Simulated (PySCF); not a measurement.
# C4H14BNS: NMR shifts and electronic excitations in gas and solvents, part 2 of 2

PySCF 2.14.0. Atoms count from 0.

## 5. Ultraviolet spectrum: wB97X-D/def2-SVPD

What the job is given:

```
{"job": {"kind": "uv", "xc": "wB97X-D", "basis": "def2-SVPD", "dynamic": true, "nstates": 6, "ntriplets": 0}, "charge": 0, "multiplicity": 1}
C     -1.620929     1.081894     0.733201
N     -1.299273     0.500210    -0.550655
C     -1.762263    -0.862441    -0.690307
B     -0.600316     1.175474    -1.542883
S      1.447946    -1.058814     1.290137
C      1.989731     0.660580     1.247965
C      1.853001    -1.543192    -0.398921
H     -1.166261     0.491699     1.547070
H     -1.243150     2.110505     0.784316
H     -2.713035     1.100568     0.896182
H     -2.857863    -0.922033    -0.565192
H     -1.503456    -1.246632    -1.684670
H     -1.297172    -1.506216     0.075709
H     -0.232648     2.311257    -1.341146
H     -0.362438     0.608375    -2.585623
H      3.068720     0.733884     1.043950
H      1.430686     1.236913     0.495656
H      1.791288     1.087610     2.240610
H      1.570694    -2.599177    -0.509784
H      1.289141    -0.946196    -1.131446
H      2.931809    -1.446478    -0.593985
```

Method: TDDFT wB97X-D/def2-SVPD, vertical, gas phase, core orbitals frozen in the response.

The program printed:

```text
coarse grid: 16800 points
cycle   1  E = -638.2054662707  dE =  3.295e-01  |g| = 2.628e-01  |ddm| = 6.112e+00
cycle   2  E = -638.2244754363  dE = -1.901e-02  |g| = 1.558e-01  |ddm| = 8.375e-01
cycle   3  E = -638.2294767498  dE = -5.001e-03  |g| = 6.221e-02  |ddm| = 3.088e-01
cycle   4  E = -638.2303247171  dE = -8.480e-04  |g| = 1.716e-02  |ddm| = 9.388e-02
cycle   5  E = -638.2303960784  dE = -7.136e-05  |g| = 3.839e-03  |ddm| = 3.090e-02
cycle   6  E = -638.2304003477  dE = -4.269e-06  |g| = 1.046e-03  |ddm| = 1.040e-02
final grid: 153992 points
cycle   7  E = -638.3026484419  dE = -1.296e-04  |g| = 6.050e-03  |ddm| = 1.896e-01
cycle   8  E = -638.3026511385  dE = -2.697e-06  |g| = 5.584e-03  |ddm| = 2.311e-02
cycle   9  E = -638.3026577069  dE = -6.568e-06  |g| = 8.835e-04  |ddm| = 6.898e-03
cycle  10  E = -638.3026578924  dE = -1.855e-07  |g| = 3.190e-04  |ddm| = 2.233e-03
cycle  11  E = -638.3026579238  dE = -3.140e-08  |g| = 6.953e-05  |ddm| = 8.130e-04
cycle  12  E = -638.3026579255  dE = -1.696e-09  |g| = 2.002e-05  |ddm| = 2.380e-04
cycle  13  E = -638.3026579257  dE = -1.939e-10  |g| = 5.871e-06  |ddm| = 6.996e-05
converged SCF energy = -638.3026579257

Static polarisability (au): isotropic 97.069, principal 92.948 98.119 100.142

Singlet excitations
state   eV       nm        f      main configurations
  1   5.5710    222.6   0.00002   H->L+2 0.79, H->L+10 0.12
  2   6.0640    204.5   0.01287   H->L 0.45, H->L+1 0.40
  3   6.5008    190.7   0.05140   H->L+3 0.53, H->L 0.29
  4   6.7666    183.2   0.02009   H->L+4 0.38, H-1->L 0.21, H->L+3 0.17
  5   6.9566    178.2   0.20541   H-1->L 0.69, H->L+4 0.15, H->L 0.09
  6   7.1761    172.8   0.00067   H-3->L 0.85
```

It took 2.6 min on 1 thread, shared host.

The orbitals next to the gap, with their largest atomic shares:

```csv
orbital,eV,atoms
HOMO−3,-10.79,"B3 37 %, H13 20 %, H14 20 %"
HOMO−2,-10.78,"S4 55 %, C6 14 %, C5 14 %"
HOMO−1,-9.30,"N1 49 %, B3 13 %, C0 9 %"
HOMO,-8.18,"S4 67 %, C5 10 %, C6 10 %"
LUMO,1.73,"B3 39 %, N1 15 %, H13 10 %"
LUMO+1,2.14,"B3 23 %, S4 18 %, C0 7 %"
LUMO+2,2.17,"S4 60 %, C6 6 %, C5 6 %"
```

With each of the 6 states as a Gaussian band of 0.4 eV half-width at 1/e, the curve within the window shown has maxima at 180 nm (ε 9,700) L/(mol cm). Beyond the last state computed it falls off for lack of states. The curve at chosen wavelengths:

(nm, ε (L/mol/cm)): (166, 1596), (169, 3416), (173, 6641), (176, 8698), (179, 9644), (183, 8977), (186, 7566), (189, 5968), (193, 4106), (196, 3040), (199, 2235), (203, 1477), (206, 1078), (209, 780), (212, 554), (216, 336), (219, 221), (222, 140), (226, 71), (229, 40), (232, 22), (236, 9), (239, 5), (242, 2), (246, 1), (249, 0)

Ground-state properties from the same run:

```csv
property,computed
dipole moment (D),0.37
polarisability (Å³),14.38
HOMO–LUMO gap (eV),9.91
−ε(HOMO) (eV),8.18
C6 with itself (au),3879
```

## 6. TDDFT and polarisability: wB97X-D/def2-SVPD in acetone

The job, as its differences from that of step 5:

```diff
@@ -1,2 +1,2 @@
-{"job": {"kind": "uv", "xc": "wB97X-D", "basis": "def2-SVPD", "dynamic": true, "nstates": 6, "ntriplets": 0}, "charge": 0, "multiplicity": 1}
+{"job": {"kind": "uv", "xc": "wB97X-D", "basis": "def2-SVPD", "solvent": "acetone", "nstates": 6, "ntriplets": 0}, "charge": 0, "multiplicity": 1}
 C     -1.620929     1.081894     0.733201
```

Level: TDDFT wB97X-D/def2-SVPD, vertical, IEF-PCM acetone (non-equilibrium linear response), core orbitals frozen in the response.

The program printed:

```text
coarse grid: 16800 points
cycle   1  E = -638.2125327497  dE =  3.231e-01  |g| = 2.533e-01  |ddm| = 6.118e+00
cycle   2  E = -638.2309009368  dE = -1.837e-02  |g| = 1.416e-01  |ddm| = 7.801e-01
cycle   3  E = -638.2347232205  dE = -3.822e-03  |g| = 6.173e-02  |ddm| = 2.719e-01
cycle   4  E = -638.2355697064  dE = -8.465e-04  |g| = 1.593e-02  |ddm| = 9.222e-02
cycle   5  E = -638.2356330058  dE = -6.330e-05  |g| = 3.490e-03  |ddm| = 3.261e-02
cycle   6  E = -638.2356372783  dE = -4.273e-06  |g| = 1.053e-03  |ddm| = 1.204e-02
final grid: 153992 points
cycle   7  E = -638.3078621119  dE = -1.296e-04  |g| = 6.087e-03  |ddm| = 1.924e-01
cycle   8  E = -638.3078651349  dE = -3.023e-06  |g| = 5.535e-03  |ddm| = 2.360e-02
cycle   9  E = -638.3078715931  dE = -6.458e-06  |g| = 8.982e-04  |ddm| = 6.923e-03
cycle  10  E = -638.3078717908  dE = -1.977e-07  |g| = 3.195e-04  |ddm| = 2.406e-03
cycle  11  E = -638.3078718252  dE = -3.439e-08  |g| = 7.299e-05  |ddm| = 9.166e-04
cycle  12  E = -638.3078718275  dE = -2.294e-09  |g| = 2.307e-05  |ddm| = 3.242e-04
cycle  13  E = -638.3078718279  dE = -3.254e-10  |g| = 6.689e-06  |ddm| = 1.108e-04
converged SCF energy = -638.3078718279

Static polarisability (au): isotropic 131.584, principal 117.640 136.938 140.174

Singlet excitations
state   eV       nm        f      main configurations
  1   5.6324    220.1   0.00008   H->L+2 0.80, H->L+10 0.10
  2   6.0838    203.8   0.03366   H->L+1 0.58, H->L 0.30
  3   6.4481    192.3   0.07162   H->L 0.41, H->L+3 0.28, H->L+1 0.14
  4   6.7445    183.8   0.10017   H-1->L 0.54, H->L+3 0.20, H->L+4 0.19
  5   6.8850    180.1   0.17264   H->L+4 0.47, H-1->L 0.27, H->L 0.14
  6   7.1869    172.5   0.00078   H-3->L 0.93
```

Wall time 2.2 min (1 thread, shared host).

Key values: HOMO -8.20 eV, LUMO 1.72 eV; lowest singlet 5.63 eV.

## 7. Ultraviolet spectrum: wB97X-D/def2-SVPD in chloroform

The job, as its differences from that of step 6:

```diff
@@ -1,2 +1,2 @@
-{"job": {"kind": "uv", "xc": "wB97X-D", "basis": "def2-SVPD", "solvent": "acetone", "nstates": 6, "ntriplets": 0}, "charge": 0, "multiplicity": 1}
+{"job": {"kind": "uv", "xc": "wB97X-D", "basis": "def2-SVPD", "solvent": "chloroform", "nstates": 6, "ntriplets": 0}, "charge": 0, "multiplicity": 1}
 C     -1.620929     1.081894     0.733201
```

Level: TDDFT wB97X-D/def2-SVPD, vertical, IEF-PCM chloroform (non-equilibrium linear response), core orbitals frozen in the response.

The program printed:

```text
coarse grid: 16800 points
cycle   1  E = -638.2109030038  dE =  3.246e-01  |g| = 2.550e-01  |ddm| = 6.117e+00
cycle   2  E = -638.2293578817  dE = -1.845e-02  |g| = 1.444e-01  |ddm| = 7.856e-01
cycle   3  E = -638.2333877201  dE = -4.030e-03  |g| = 6.195e-02  |ddm| = 2.768e-01
cycle   4  E = -638.2342338635  dE = -8.461e-04  |g| = 1.612e-02  |ddm| = 9.154e-02
cycle   5  E = -638.2342976957  dE = -6.383e-05  |g| = 3.520e-03  |ddm| = 3.112e-02
cycle   6  E = -638.2343017132  dE = -4.017e-06  |g| = 1.009e-03  |ddm| = 1.094e-02
final grid: 153992 points
cycle   7  E = -638.3065323182  dE = -1.296e-04  |g| = 6.098e-03  |ddm| = 1.917e-01
cycle   8  E = -638.3065352260  dE = -2.908e-06  |g| = 5.579e-03  |ddm| = 2.345e-02
cycle   9  E = -638.3065417808  dE = -6.555e-06  |g| = 8.918e-04  |ddm| = 6.931e-03
cycle  10  E = -638.3065419727  dE = -1.920e-07  |g| = 3.192e-04  |ddm| = 2.331e-03
cycle  11  E = -638.3065420058  dE = -3.308e-08  |g| = 7.061e-05  |ddm| = 8.679e-04
cycle  12  E = -638.3065420078  dE = -1.976e-09  |g| = 2.144e-05  |ddm| = 2.834e-04
cycle  13  E = -638.3065420081  dE = -2.560e-10  |g| = 6.190e-06  |ddm| = 8.947e-05
converged SCF energy = -638.3065420081

Static polarisability (au): isotropic 121.019, principal 110.765 125.747 126.545

Singlet excitations
state   eV       nm        f      main configurations
  1   5.6075    221.1   0.00007   H->L+2 0.80, H->L+10 0.11
  2   6.0743    204.1   0.02852   H->L+1 0.52, H->L 0.34
  3   6.4500    192.2   0.07331   H->L 0.38, H->L+3 0.34, H->L+1 0.12
  4   6.7325    184.2   0.09443   H-1->L 0.52, H->L+4 0.21, H->L+3 0.20
  5   6.8754    180.3   0.19260   H->L+4 0.42, H-1->L 0.32, H->L 0.14
  6   7.1755    172.8   0.00073   H-3->L 0.93
```

Wall time 1.8 min (1 thread, shared host).

Key values: HOMO -8.18 eV, LUMO 1.73 eV; lowest singlet 5.61 eV.

## 8. Side by side: NMR shifts

Shifts (ppm) of some atoms, chosen among heavy atoms and hydrogens apart, with basis size and wall time:

```
                        run    C2    C0   H10   H17     N1    B3    S4  functions  time
   PBE0/pcSseg-1 in acetone  46.4  46.4  2.81  2.00  157.2  37.5  -108        196  82 s
PBE0/pcSseg-1 in chloroform  46.1  46.1  2.77  1.96  155.4  37.7  -106        196  83 s
```

The continuum's effect on the ground state:

```csv
solvent,ε,polarisation energy (Eh),μ (D)
chloroform,4.71,-0.0043,0.58
acetone,20.49,-0.0059,0.58
```

## 9. Run by run: electronic excitations

Excitations and ground-state properties, with basis size and wall time:

| run | lowest singlet (eV) | brightest (eV) | f | gap (eV) | α (Å³) | μ (D) | functions | time |
| --- | --- | --- | --- | --- | --- | --- | --- | --- |
| wB97X-D/def2-SVPD | 5.57 | 6.96 | 0.205 | 9.91 | 14.38 | 0.37 | 259 | 2.6 min |
| wB97X-D/def2-SVPD in acetone | 5.63 | 6.88 | 0.173 | 9.92 | 19.50 | 0.42 | 259 | 2.2 min |
| wB97X-D/def2-SVPD in chloroform | 5.61 | 6.88 | 0.193 | 9.91 | 17.93 | 0.41 | 259 | 1.8 min |

The continuum's effect on the ground state:

| solvent | ε | polarisation energy (Eh) | μ (D) |
| --- | --- | --- | --- |
| chloroform | 4.71 | -0.0043 | 0.41 |
| acetone | 20.49 | -0.0061 | 0.42 |

## 10. Summary of results

The summary covers parts 1 to 2.

| quantity | value |
| --- | --- |
| point group | Cs |
| rotational constants (main isotopes) | 2.62, 1.12, 1.03 GHz |
| 13C shifts against TMS (PBE0/pcSseg-1, acetone) | 46.4, 46.4, 23.7, 23.6 ppm |
| 1H shifts against TMS (PBE0/pcSseg-1, acetone) | 4.58, 4.57, 3.34, 3.34, 3.31, 3.27, 2.82, 2.81, 2.05, 2.04, 2.00, 2.00, 1.98, 1.97 ppm |
| 15N shifts against NH3 (PBE0/pcSseg-1, acetone) | 157.2 ppm |
| 11B shifts against BF3·OEt2 (PBE0/pcSseg-1, acetone) | 37.5 ppm |
| 33S shifts against CS2 (PBE0/pcSseg-1, acetone) | -108 ppm |
| lowest singlet (wB97X-D/def2-SVPD) | 5.57 eV (223 nm), f = 0.000 |
| brightest single state of those computed | state 5, 6.96 eV, f = 0.205 |
| range of the shift of S4 | -108 to -106 ppm |
| range of the lowest singlet | 5.57 to 5.63 eV |

What this shows: No frequency check was run at this level, so the end point may be a saddle. The structure rearranged or came apart on optimisation; the results belong to the end geometry, not to the formula as drawn. Shifts at one fixed geometry are not the observed spectrum, which averages over the motion. At PBE0/pcSseg-1: The largest span, 306 ppm, is at S4, where the paramagnetic term is -455 ppm. The first singlet state (HOMO→LUMO+2 0.79, HOMO→LUMO+10 0.12) lies at 5.57 eV and is dark; of the 6 states computed, the strongest absorption comes from state 5 at 6.96 eV. Across the 2 runs the shift of S4 moves most, between -108 (PBE0/pcSseg-1 in acetone) and -106 ppm (PBE0/pcSseg-1 in chloroform). The continuum holds electrostatics alone: no hydrogen bonds to the solvent, and the gas-phase geometry is kept. The lowest singlet runs from 5.57 eV (wB97X-D/def2-SVPD) to 5.63 eV (wB97X-D/def2-SVPD in acetone), while the orbital gap spans 9.91 to 9.92 eV. The lowest state need not be the same one in every run.
